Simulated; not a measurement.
# CuPF4: geometry optimisation

Aim: relax CuPF4 at this level.

Method: RHF/def2-SVP; program: unnamed code.

2 further runs of the same task are left out: 2 set aside as unsound or not needed.

## 1. Where the work starts

SMILES `[F][Cu-][P+](F)(F)F`, 6 atoms, charge 0, spin multiplicity 1.

Atoms are counted from 1 here; the program's logs count them from 0.

Bond lengths: F1–Cu2 1.744 Å, Cu2–P3 2.088 Å, P3–F4 1.598 Å, P3–F5 1.598 Å, P3–F6 1.598 Å. Angles: F1–Cu2–P3 180.0°, Cu2–P3–F4 118.7°, Cu2–P3–F5 118.7°, Cu2–P3–F6 118.7°, F4–P3–F5 98.9°, F4–P3–F6 98.9°, F5–P3–F6 98.9°.

Coordinates:

```mol
CuF4P
  3D, bonds by distance, orders not assigned

  6  5  0  0  0  0  0  0  0  0999 V2000
    1.0131   -2.7444    1.3659 F   0  0
    0.4660   -1.2619    0.6285 Cu  0  0
   -0.1891    0.5125   -0.2549 P   0  0
   -1.3975    0.4487   -1.2993 F   0  0
    0.8457    1.3634   -1.1267 F   0  0
   -0.7382    1.6817    0.6866 F   0  0
  1  2  8  0
  2  3  8  0
  3  4  8  0
  3  5  8  0
  3  6  8  0
M  END
```

## 2. Relaxation

File input.yaml:

```yaml
crystal:
  periodic: [false, false, false]
  atoms:
    - { symbol: F, position_ang: [1.013079, -2.744383, 1.36588] }
    - { symbol: Cu, position_ang: [0.466029, -1.261912, 0.628455] }
    - { symbol: P, position_ang: [-0.189101, 0.512481, -0.254934] }
    - { symbol: F, position_ang: [-1.397513, 0.44869, -1.299287] }
    - { symbol: F, position_ang: [0.845731, 1.363449, -1.126718] }
    - { symbol: F, position_ang: [-0.738234, 1.681675, 0.686595] }
basis:
  gaussian: { orbitals: def2-SVP }
hamiltonian:
  xc: hf
output:
  forces: true
relax:
  f_tol: 0.003
  max_steps: 120
```

Started as:

```
dft run input.yaml --threads 1 --pin off --max-ram 2560MiB --backend cpu --events-out ev --progress --plain --runs-dir out
```

The program printed, cut to the lines that bear on the results:

```text
Warning: RAYON_NUM_THREADS=1 ignored (pool sized by the plan → 1); use --threads N
[...]
Functional definition: HF
[...]
1110 factors; integrals over basis functions are off by at most 2.4e-4 eV
[...]
mean field -64677.25312741 eV, -2376.8452126154 hartree, gradient 3.4e-5 eV, S^2 0.000000; 0 other end points of the search recorded, 0 dependent functions left out
[...]
reference -64677.25312741 eV, -2376.8452126154 hartree; 40, 40 occupied and 65, 65 virtual orbitals, 1110 factors
relax step   1: F+E_penalty+E_count = -64677.25312741 eV  Δ(F+E_penalty+E_count) = +0.000e0 eV  max|allowed force component| = 3.794e0 eV/Å  Δτ_max = 0.0000 Å  (40 SCF iters, accepted)
[...]
relax step   5: F+E_penalty+E_count = -64677.57917966 eV  Δ(F+E_penalty+E_count) = -2.441e-3 eV  max|allowed force component| = 2.872e-2 eV/Å  Δτ_max = 0.0200 Å  (44 SCF iters, accepted)
[...]
relax step   6: F+E_penalty+E_count = -64677.57921023 eV  Δ(F+E_penalty+E_count) = -3.057e-5 eV  max|allowed force component| = 1.452e-3 eV/Å  Δτ_max = 0.0012 Å  (44 SCF iters, accepted)
1110 factors; integrals over basis functions are off by at most 2.5e-4 eV
[...]
mean field -64677.57921023 eV, -2376.8571959384 hartree, gradient 2.6e-5 eV, S^2 0.000000; 1 other end points of the search recorded, 0 dependent functions left out
[...]
reference -64677.57921023 eV, -2376.8571959384 hartree; 40, 40 occupied and 65, 65 virtual orbitals, 1110 factors
Total energy: -64677.57921023 eV, -2376.8571959384 hartree
Atom 0 at     1.065888    -2.886850     1.437175 Å, force     0.000151    -0.000410     0.000206 eV/Å
Atom 1 at     0.503945    -1.364887     0.679493 Å, force    -0.000452     0.001230    -0.000613 eV/Å
Atom 2 at    -0.219488     0.594458    -0.295943 Å, force     0.000548    -0.001452     0.000727 eV/Å
Atom 3 at    -1.392210     0.522429    -1.307579 Å, force     0.000549     0.000680     0.000353 eV/Å
Atom 4 at     0.791989     1.412617    -1.139391 Å, force    -0.000918     0.000076     0.000251 eV/Å
Atom 5 at    -0.750132     1.722233     0.626237 Å, force     0.000122    -0.000123    -0.000924 eV/Å
Dipole moment:    -0.407289     1.103097    -0.549157 e Å
```

Wall time 20 s (1 thread of Arm Neoverse V2, shared host); peak memory 0.23 GiB.

Step by step:

```tsv
step	energy from step 1 (eV)	largest force component (eV/Å)
1	0.0000	3.7942
2	-0.2264	2.1329
3	-0.2929	1.1941
4	-0.3236	0.1086
5	-0.3261	0.0287
6	-0.3261	0.0015
```

Distances of close pairs at the start and the end, largest changes first:

```tsv
bond	before (Å)	after (Å)	change (Å)
Cu2–P3	2.088	2.305	+0.218
P3–F6	1.598	1.550	-0.048
P3–F5	1.598	1.550	-0.048
P3–F4	1.598	1.550	-0.048
F1–Cu2	1.744	1.791	+0.047
```

## 3. What came out

| quantity | value |
| --- | --- |
| energy gained | 0.3261 eV |
| root mean square move | 0.107 Å |
| dipole moment | 6.23 D |

Bond lengths: F1–Cu2 1.791 Å, Cu2–P3 2.305 Å, P3–F4 1.550 Å, P3–F5 1.550 Å, P3–F6 1.550 Å. Angles: F1–Cu2–P3 180.0°, Cu2–P3–F4 118.3°, Cu2–P3–F5 118.3°, Cu2–P3–F6 118.3°, F4–P3–F5 99.4°, F4–P3–F6 99.4°, F5–P3–F6 99.4°. No frequencies were computed here.
